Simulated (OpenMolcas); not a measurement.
# Rh³⁺ among point charges: CASSCF and CASPT2 levels and susceptibility

How does a field of 6 point charges split the states of Rh³⁺, and what χT follows?

The numbers are computed with OpenMolcas 26.06 (state-averaged CASSCF and CASPT2, spin-orbit coupling by RASSI with atomic mean-field integrals), except any that are marked as measured or tabulated.

### Step 1. The atom as given

```
Species                           : Rh³⁺ (rhodium, Z = 45, 42 electrons)
Basis                             : ANO-RCC-VDZP [6s5p3d1f], 43 functions
Scalar Hamiltonian                : DKH2, point nucleus
Inactive shells                   : 1s 2s 2p 3s 3p 3d 4s 4p
Active space                      : 6 electrons in 5 orbitals (4d)
Some configurations of this space : 4d6
Orbitals                          : optimised for each spin and parity, averaged over all roots
```

The outer shells:

4d6
```
4d [↑↓][↑ ][↑ ][↑ ][↑ ]
```

The ion sits among 6 point charges of -1.7 e arranged as a trigonal prism (D3h), 1.96 Å from the ion, with a polar angle of 56.5° against the regular 49.1°.

The work runs as a chain of OpenMolcas steps in one folder; each step below is one input file. Labels, J, g values, rates, χT and fits are worked out afterwards by a script from the matrices that RASSI stores.

### Step 2. One- and two-electron integrals

a.inp

```
&GATEWAY
Coord
1

Rh 0.0 0.0 0.0
Basis=ANO-RCC-VDZP
Group=NoSym
NoMove
AngMom=0.0 0.0 0.0
AMFI
XField
6 Angstrom 0
1.633755 0.000000 1.082795 -1.700000
-0.816878 1.414873 1.082795 -1.700000
-0.816878 -1.414873 1.082795 -1.700000
1.633755 0.000000 -1.082795 -1.700000
-0.816878 1.414873 -1.082795 -1.700000
-0.816878 -1.414873 -1.082795 -1.700000
&SEWARD
```

The run is started by

```console
$ OMP_NUM_THREADS=1 MOLCAS_MEM=1689 MOLCAS_PROJECT=a pymolcas a.inp > a.log
```

The log of the run:

```text
Basis set label: RH.ANO-RCC...6S5P3D1F.

      Electronic valence basis set:
      ------------------
      Associated Effective Charge  45.000000 au
      Associated Actual Charge     45.000000 au
      Nuclear Model: Point charge

      Shell  nPrim  nBasis  Cartesian Spherical Contaminant
         s      21       6        X
         p      18       5        X
         d      13       3                 X
         f       6       1                 X
                  Relativistic Douglas-Kroll-Hess integrals:
                    - DKH order of Hamiltonian: 2
                    - DKH order of Properties : 0
                  Atomic mean-field integrals
```

### Step 3. Reference wave functions, quintets, 5 roots

a.inp

```
&RASSCF
FileOrb=start.orb
Symmetry=1
Spin=5
nActEl=6 0 0
Inactive=18
Ras2=5
CIRoot=5 5 1
SDav=5
CIMx=300
Iter=120 100
PrWF=0.3
OrbListing=Nothing
MaxOrb=0
>>> COPY $Project.JobIph JOB001
```

start.orb holds the contracted functions of the basis, ordered by shell, or the orbitals of the step before.

The log of the run, shortened:

```text
[...]
      Number of active orbitals                  5
[...]
      Spin quantum number                      2.0
[...]
      Active orbitals                            5
[...]
      Number of CSFs                             5
      Number of root(s) required                 5
[...]
      Convergence after  9 iterations
[...]
      Natural orbitals and occupation numbers for root  1
      sym 1:   1.000000   1.000000   2.000000   1.000000   1.000000
      Natural orbitals and occupation numbers for root  2
      sym 1:   2.000000   1.000000   1.000000   1.000000   1.000000
      Natural orbitals and occupation numbers for root  3
      sym 1:   2.000000   1.000000   1.000000   1.000000   1.000000
::    RASSCF root number  1 Total energy:  -4786.82878456
::    RASSCF root number  2 Total energy:  -4786.80969861
::    RASSCF root number  3 Total energy:  -4786.80969861
::    RASSCF root number  4 Total energy:  -4786.79885363
::    RASSCF root number  5 Total energy:  -4786.79885356
```

### Step 4. CASSCF: triplets, 45 roots

a.inp

```
&RASSCF
FileOrb=start.orb
Symmetry=1
Spin=3
nActEl=6 0 0
Inactive=18
Ras2=5
CIRoot=45 45 1
SDav=45
CIMx=300
Iter=120 100
PrWF=0.3
OrbListing=Nothing
MaxOrb=0
>>> COPY $Project.JobIph JOB002
```

The run is started by

```console
$ OMP_NUM_THREADS=1 MOLCAS_MEM=1689 MOLCAS_PROJECT=a pymolcas a.inp > a.log
```

The log of the run, shortened:

```text
[...]
      Number of active orbitals                  5
[...]
      Spin quantum number                      1.0
[...]
      Active orbitals                            5
[...]
      Number of CSFs                            45
      Number of root(s) required                45
[...]
      Convergence after  7 iterations
[...]
      Natural orbitals and occupation numbers for root  1
      sym 1:   1.352280   0.661949   1.971552   0.661945   1.352275
      Natural orbitals and occupation numbers for root  2
      sym 1:   1.352223   0.662549   1.970455   0.662546   1.352227
      Natural orbitals and occupation numbers for root  3
      sym 1:   1.059861   0.998723   1.880267   1.001277   1.059871
::    RASSCF root number  1 Total energy:  -4786.74441116
::    RASSCF root number  2 Total energy:  -4786.74397353
::    RASSCF root number  3 Total energy:  -4786.73841866
[...]
::    RASSCF root number 27 Total energy:  -4786.69735998
::    RASSCF root number 28 Total energy:  -4786.68704360
::    RASSCF root number 29 Total energy:  -4786.68704357
::    RASSCF root number 30 Total energy:  -4786.68430018
```

### Step 5. CASSCF: singlets, 50 roots

a.inp

```
&RASSCF
FileOrb=start.orb
Symmetry=1
Spin=1
nActEl=6 0 0
Inactive=18
Ras2=5
CIRoot=50 50 1
SDav=50
CIMx=300
Iter=120 100
PrWF=0.3
OrbListing=Nothing
MaxOrb=0
>>> COPY $Project.JobIph JOB003
```

The run is started by

```console
$ OMP_NUM_THREADS=1 MOLCAS_MEM=1689 MOLCAS_PROJECT=a pymolcas a.inp > a.log
```

The log of the run, shortened:

```text
[...]
      Number of active orbitals                  5
[...]
      Spin quantum number                      0.0
[...]
      Active orbitals                            5
[...]
      Number of CSFs                            50
      Number of root(s) required                50
[...]
      Convergence after  7 iterations
[...]
      Natural orbitals and occupation numbers for root  1
      sym 1:   1.926103   0.545031   1.491918   0.545031   1.491917
      Natural orbitals and occupation numbers for root  2
      sym 1:   1.000012   1.999976   1.000001   1.000012   0.999999
      Natural orbitals and occupation numbers for root  3
      sym 1:   1.003312   1.999041   0.997169   1.003311   0.997167
::    RASSCF root number  1 Total energy:  -4786.70214072
::    RASSCF root number  2 Total energy:  -4786.69874409
::    RASSCF root number  3 Total energy:  -4786.69872355
[...]
::    RASSCF root number 27 Total energy:  -4786.63263007
::    RASSCF root number 28 Total energy:  -4786.63263005
::    RASSCF root number 29 Total energy:  -4786.62250096
::    RASSCF root number 30 Total energy:  -4786.62216482
```

### Step 6. RASSI: spin-orbit coupling between the states

a.inp

```
&RASSI
NrOfJobIphs=3 5 45 50
1 2 3 4 5
1 2 3 4 5 6 7 8 9 10 11 12 13 14 15 16 17 18 19 20 21 22 23 24 25 26 27
28 29 30 31 32 33 34 35 36 37 38 39 40 41 42 43 44 45
1 2 3 4 5 6 7 8 9 10 11 12 13 14 15 16 17 18 19 20 21 22 23 24 25 26 27
28 29 30 31 32 33 34 35 36 37 38 39 40 41 42 43 44 45 46 47 48 49 50
IphNames
JOB001
JOB002
JOB003
EJob
SpinOrbit
DIPRint=1.0
SOCoupling=1000.0
Subsets=2
Property=9
'ANGMOM' 1 'ANGMOM' 2 'ANGMOM' 3 'MLTPL  1' 1 'MLTPL  1' 2 'MLTPL  1' 3
'AMFI' 1 'AMFI' 2 'AMFI' 3
SOProperty=3
'ANGMOM' 1 'ANGMOM' 2 'ANGMOM' 3
```

The log of the run:

```text
SPIN-FREE ENERGIES:
  (Shifted by EMIN (a.u.) =      -4786.8287845646)

 SF State       Relative EMIN(au)   Rel lowest level(eV)    D:o, cm**(-1)      L_eff

     1             0.0000000000        0.0000000000              0.0000         2.0
     2             0.0190859496        0.5193551467           4188.8818         2.0
     3             0.0190859543        0.5193552735           4188.8828         2.0
     4             0.0299309387        0.8144623339           6569.0817         2.0
     5             0.0299310044        0.8144641222           6569.0962         2.0
     6             0.0843734001        2.2959171800          18517.8209         4.6
     7             0.0848110375        2.3078258984          18613.8712         4.6
     8             0.0903659037        2.4589815077          19833.0234         4.9
     9             0.0903659041        2.4589815205          19833.0235         4.9
    10             0.0925402223        2.5181477326          20310.2312         3.3
    11             0.0925402265        2.5181478454          20310.2321         3.3
    12             0.0987974647        2.6884159721          21683.5371         4.5
    13             0.0987974652        2.6884159852          21683.5373         4.5
    14             0.1028266121        2.7980546586          22567.8328         2.1
    15             0.1058603868        2.8806078738          23233.6694         4.4
    16             0.1129235452        3.0728062047          24783.8535         3.9
    17             0.1143020467        3.1103171420          25086.3996         3.6
    18             0.1143020514        3.1103172702          25086.4006         3.6
    19             0.1143869986        3.1126288013          25105.0444         4.9
    20             0.1143869986        3.1126288013          25105.0444         4.9
    21             0.1175110937        3.1976397591          25790.7040         4.3
    22             0.1175111348        3.1976408767          25790.7130         4.3
    23             0.1227767788        3.3409263494          26946.3883         4.1
    24             0.1227767788        3.3409263494          26946.3883         4.1
    25             0.1240127883        3.3745598805          27217.6610         3.3
    26             0.1240127911        3.3745599575          27217.6616         3.3
    27             0.1253273096        3.4103298296          27506.1651         3.7
    28             0.1254082899        3.4125334146          27523.9382         3.7
    51             0.1266438449        3.4461545792          27795.1112         5.5
    52             0.1300404758        3.5385816158          28540.5855         5.9
    53             0.1300610143        3.5391404943          28545.0932         5.9
    29             0.1311890621        3.5698362414          28792.6711         3.8
    30             0.1311890679        3.5698363972          28792.6723         3.8
    31             0.1314245717        3.5762447828          28844.3594         2.9
    32             0.1314245840        3.5762451179          28844.3621         2.9
    54             0.1315669864        3.5801200836          28875.6158         4.4
    55             0.1317144507        3.5841327911          28907.9805         4.5
    56             0.1320044929        3.5920252430          28971.6374         5.6
    57             0.1320045149        3.5920258407          28971.6422         5.6
    33             0.1417409690        3.8569682540          31108.5469         3.8
Eigenvalues of complex Hamiltonian:
   -----------------------------------
  (Shifted by EMIN (a.u.) =      -4786.8287845646)

 SO State       Relative EMIN(au)   Rel lowest level(eV)    D:o, cm**(-1)     J-value

     1            -0.0030834036        0.0000000000              0.0000         3.4
     2            -0.0027518797        0.0090212241             72.7611         3.3
     3            -0.0027518751        0.0090213487             72.7621         3.3
     4            -0.0017923088        0.0351324804            283.3626         2.6
     5            -0.0017923087        0.0351324807            283.3626         2.6
     6             0.0109454122        0.3817435239           3078.9692         1.6
     7             0.0109454122        0.3817435238           3078.9692         1.6
     8             0.0133321868        0.4466909701           3602.8056         2.6
     9             0.0133360431        0.4467959070           3603.6520         2.6
    10             0.0163149656        0.5278565176           4257.4499         2.9
    11             0.0163149696        0.5278566264           4257.4508         2.9
    12             0.0193751586        0.6111286109           4929.0847         2.7
    13             0.0193751597        0.6111286392           4929.0849         2.7
    14             0.0225668310        0.6979784415           5629.5758         2.2
    15             0.0225733192        0.6981549942           5630.9998         2.1
    16             0.0262039051        0.7969482696           6427.8213         1.7
    17             0.0262044026        0.7969618073           6427.9305         1.7
    18             0.0286118355        0.8624713921           6956.3009         1.9
    19             0.0286118361        0.8624714082           6956.3010         1.9
    20             0.0304809875        0.9133336103           7366.5324         2.0
    21             0.0304810449        0.9133351721           7366.5450         2.0
    22             0.0315332990        0.9419684649           7597.4880         2.1
    23             0.0321552115        0.9588915647           7733.9820         1.6
    24             0.0323028522        0.9629090729           7766.3854         1.9
    25             0.0323028542        0.9629091276           7766.3859         1.9
    26             0.0804048291        2.2718305480          18323.5491         3.6
    27             0.0808021114        2.2826411485          18410.7425         3.6
    28             0.0812487128        2.2947937933          18508.7602         3.8
    29             0.0812487141        2.2947938275          18508.7604         3.8
    30             0.0827237779        2.3349323581          18832.4995         3.2
    31             0.0827237779        2.3349323586          18832.4995         3.2
    32             0.0850987897        2.3995597208          19353.7544         4.0
    33             0.0850987905        2.3995597445          19353.7545         4.0
    34             0.0881024321        2.4812929941          20012.9777         3.6
    35             0.0881024325        2.4812930057          20012.9778         3.6
    36             0.0881941286        2.4837881836          20033.1027         3.4
    37             0.0881941287        2.4837881879          20033.1028         3.4
    38             0.0883023321        2.4867325505          20056.8506         3.9
    39             0.0883279999        2.4874310088          20062.4841         3.8
    40             0.0889585104        2.5045880724          20200.8651         3.4
    41             0.0889585128        2.5045881385          20200.8657         3.4
Weights of the five most important spin-orbit-free states for each spin-orbit state.

 SO State  Total energy (au)           Spin-free states, spin, and weights
 -------------------------------------------------------------------------------------------------------
    1        -0.003083       1 2.0  0.9431    4 2.0  0.0208    5 2.0  0.0208   14 1.0  0.0100   26 1.0  0.0010
    2        -0.002752       1 2.0  0.9480    4 2.0  0.0316   14 1.0  0.0074    5 2.0  0.0058   26 1.0  0.0024
    3        -0.002752       1 2.0  0.9480    5 2.0  0.0316   14 1.0  0.0074    4 2.0  0.0058   25 1.0  0.0024
    4        -0.001792       1 2.0  0.9647    5 2.0  0.0110    4 2.0  0.0110   11 1.0  0.0027   10 1.0  0.0027
    5        -0.001792       1 2.0  0.9647    4 2.0  0.0110    5 2.0  0.0110   10 1.0  0.0027   11 1.0  0.0027
    6         0.010945       2 2.0  0.4916    3 2.0  0.4916    6 1.0  0.0036    7 1.0  0.0036   28 1.0  0.0033
    7         0.010945       2 2.0  0.4916    3 2.0  0.4916    6 1.0  0.0036    7 1.0  0.0036   28 1.0  0.0033
    8         0.013332       2 2.0  0.4461    3 2.0  0.4461    4 2.0  0.0458    5 2.0  0.0458    6 1.0  0.0037
    9         0.013336       2 2.0  0.4461    3 2.0  0.4461    4 2.0  0.0458    5 2.0  0.0458    7 1.0  0.0036
   10         0.016315       2 2.0  0.8616    4 2.0  0.0573    5 2.0  0.0573    1 2.0  0.0104   18 1.0  0.0044
   11         0.016315       3 2.0  0.8616    4 2.0  0.0573    5 2.0  0.0573    1 2.0  0.0104   17 1.0  0.0044
   12         0.019375       2 2.0  0.4276    3 2.0  0.4276    4 2.0  0.1211    1 2.0  0.0093   10 1.0  0.0057
```

Time for these steps: 27 s (1 thread, shared host).

States without spin-orbit coupling:

```tsv
state	degeneracy	E (cm-1)	free-ion L (%)
5A1	1	0	D (100)
5E	2	4189	D (100)
5E	2	6569	D (100)
3A2	1	18518	H (78)
3A1	1	18614	H (78)
3E	2	19833	H (89)
3E	2	20310	P (36)
3E	2	21684	H (74)
3A2	1	22568	P (56)
3A2	1	23234	H (74)
3A1	1	24784	G (93)
3E	2	25086	F (71)
3E	2	25105	H (100)
3E	2	25791	H (58)
3E	2	26946	G (89)
3E	2	27218	F (79)
3A1	1	27506	F (50)
3A2	1	27524	F (53)
1A1	1	27795	I (80)
1A2	1	28541	I (100)
1A1	1	28545	I (100)
3E	2	28793	G (85)
3E	2	28844	G (50)
1A1	1	28876	G (77)
```

With spin-orbit coupling:

```
E (cm-1)  Degeneracy  Label  2S+1                g
     0.0           1     A1     5                 
    72.8           2      E     5   0.00 0.00 3.96
   283.4           2      E     5   0.00 0.00 7.93
    3079           2      E     5  0.00 0.00 11.93
    3603           1     A1     5                 
    3604           1     A2     5                 
    4257           2      E     5   0.00 0.00 4.23
    4929           2      E     5   0.00 0.00 0.25
    5630           1     A2     5                 
    5631           1     A1     5                 
    6428           1     A1     5                 
    6428           1     A2     5                 
    6956           2      E     5   0.00 0.00 5.77
    7367           2      E     5   0.00 0.00 1.89
    7597           1     A2     5                 
    7734           1     A1     5                 
    7766           2      E     5   0.00 0.00 5.84
   18324           1     A1     3                 
   18411           1     A2     3                 
   18509           2      E     3   0.00 0.00 9.84
   18832           2      E     3   0.00 0.00 5.64
   19354           2      E     3   0.00 0.00 2.20
   20013           2      E     3   0.00 0.00 7.93
   20033           2      E     3  0.00 0.00 11.83
```

The table of states holds 24 of 66 computed; the rest, higher up, is left out. Labels of spin-orbit levels are those of the rotation subgroup (D3 for D3h). Principal g values are given for doublets only; a zero marks a field direction without first-order Zeeman splitting.

Powder χT (cm³ K/mol): 0.15 at 2 K, 0.38 at 5 K, 0.76 at 10 K, 1.49 at 20 K, 2.84 at 50 K, 3.41 at 100 K, 3.58 at 150 K, 3.66 at 200 K, 3.70 at 250 K, 3.72 at 300 K.

(Part 1 of 2 ends here.)

Time and hardware: of two timed runs behind this, the shorter needed 10 s of wall time and the longer 27 s, on one thread (processor not recorded).
